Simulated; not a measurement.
# Te3Pt: a trial structure relaxed, part 2 of 2

Where does Te3Pt go from the start given, Cu3Au (L1_2) type (Pm-3m, No. 221)?

DFT PBE, scalar-relativistic, plane waves, PAW. The steps go on from the part before.

### 4 The relaxation

Input file input.yaml:

```yaml
crystal:
  lattice:
    - [4.6223820815, 0.0, 0.0]
    - [0.0, 4.6223820815, 0.0]
    - [0.0, 0.0, 4.6223820815]
  atoms:
    - { symbol: Te, position: [0.0, 0.5, 0.5] }
    - { symbol: Te, position: [0.5, 0.0, 0.5] }
    - { symbol: Te, position: [0.5, 0.5, 0.0] }
    - { symbol: Pt, position: [0.0, 0.0, 0.0] }
basis:
  ecutwfc: 420
kpoints:
  mp_grid: { grid: [10, 10, 10] }
hamiltonian:
  xc: pbe
scf:
  occupations: { method: gaussian, width: 0.1 }
output:
  forces: true
  stress: true
  eigenvalues: true
relax:
  adjacent_minimum: "off"
  f_tol: 0.01
  max_steps: 80
  cell: { stress_tol: 0.05 }
```

Launch:

```bash
$ dft run input.yaml --threads 1 --pin off --max-ram 2560MiB --backend cpu --events-out ev --progress --plain --runs-dir out
```

The program printed, shortened:

```text
Warning: RAYON_NUM_THREADS=1 ignored (pool sized by the plan → 1); use --threads N
[...]
Pseudopotentials: kind: paw
Pseudopotential: Te, paw, valence charge 16, recommended cutoff 420 eV (normal), Te.paw
Pseudopotential: Pt, paw, valence charge 18, recommended cutoff 420 eV (normal), Pt.paw
Functional definition: PBE
[...]
Crystal: 4 atoms, lattice volume = 98.764 Å³
Basis set: ecut = 420 eV, 1935 PW (Γ), exchange–correlation on 64×64×64 points (8 copies of the dense FFT grid, shifted against one another)
Bands: 40, of which v1, the nominal top of the filled ones, is band 33 counted from 1 (32 counted from 0)
Symmetry: 48 space group operations
Space group: Pm-3m (ITA 221), of the structure as read, at distance tolerance 4.6e-5 Å
k-points: 56 of 1000
[...]
SCF iter   1: F=—  HF=-33460.591592 eV  |F-HF|=—  |Δ(HF+E_count)|=         —  Δρ=4.92e-3  dr2=5.51e-2  ethr=1.77e-3  ⟨swp⟩=7.7  Hψ=9409  notcnv=0
[...]
--- Stress (GPa, compression-positive) ---
       -0.005894       0.000000      -0.000000
        0.000000      -0.005894      -0.000000
       -0.000000      -0.000000      -0.005894
  P = ⅓ Tr σ = -0.0059 GPa (-0.059 kbar)
--- Band table (eV; the first three rows and the last of 56) ---
[...]
--- Relaxed structure (3 steps of the walk, 3 accepted, 1 SCFs on fresh bases) ---
  F+E_penalty+E_count = -33460.58528077 eV   max|allowed force component| = 3.616e-30 eV/Å   (the final SCF, on the basis selected at the relaxed cell)
  cell:  # Å, volume = 98.0010 Å³
    - [4.610451447375718, 2.580445198925085e-34, 9.629649721936177e-35]
    - [2.580445198925085e-34, 4.610451447375718, 8.024708101613482e-36]
    - [9.629649721936177e-35, 8.024708101613482e-36, 4.610451447375718]
  atoms:
    - { symbol: Te, position: [-3.4437121513640216e-40, 0.5, 0.5] }
    - { symbol: Te, position: [0.5, 2.6490097087780445e-41, 0.5] }
    - { symbol: Te, position: [0.5, 0.5, -1.589405544870422e-40] }
    - { symbol: Pt, position: [-3.4437120724565526e-40, 1.3245045384964187e-40, 1.5894055527736494e-40] }
```

It took 59 s on 1 thread of Intel Xeon Platinum 8259CL at 2.50GHz (Skylake/Cascade Lake), shared host; peak memory 0.53 GiB.

Step by step:

| step | E - E(step 1) (eV/cell) | largest force component (eV/Å) | pressure (GPa) | volume (Å³) |
| --- | --- | --- | --- | --- |
| 1 | 0.0000 | 0.0000 | -0.56 | 98.76 |
| 2 | -0.0009 | 0.0000 | 0.45 | 97.40 |
| 3 | -0.0015 | 0.0000 | -0.01 | 98.00 |
| 4 | -0.0013 | 0.0000 | -0.01 | 98.00 |

Step 1 is the start. Step 4 repeats the geometry before it on a plane-wave basis chosen anew for that cell, so its energy need not be comparable with the rows above.

|  | before | after | change |
| --- | --- | --- | --- |
| a (Å) | 4.622 | 4.610 | -0.3 % |
| b (Å) | 4.622 | 4.610 | -0.3 % |
| c (Å) | 4.622 | 4.610 | -0.3 % |
| volume (Å³/atom) | 24.69 | 24.50 | -0.8 % |
| shortest distance (Å) | 3.269 | 3.260 | -0.3 % |
| space group (0.01 Å) | Pm-3m | Pm-3m | same |

Forces and stress were held to the start's 48 operations: a distortion of lower symmetry was not tested.

### 5 Results

The summary covers parts 1 to 2. Changes of volume or cell count from the first structure of part 1.

Formation energies count from the elements, computed with the same settings in runs not shown here.

```
                          quantity                                                                      value
                              cell  a = 4.610 Å, b = 4.610 Å, c = 4.610 Å, α = 90.00°, β = 90.00°, γ = 90.00°
                       space group                                                            Pm-3m (No. 221)
                            volume                                                              24.50 Å³/atom
                   gap on the mesh                                                               none (metal)
formation energy from the elements                                                             +0.579 eV/atom
```

What this shows: The space group stayed Pm-3m, and from the first guess the volume went from 27.83 to 24.50 Å³/atom. The formation energy of +0.58 eV/atom is positive, so the elements lie lower than this structure; another structure of the compound can lie lower. Spin-orbit coupling is left out for Pt, Te.
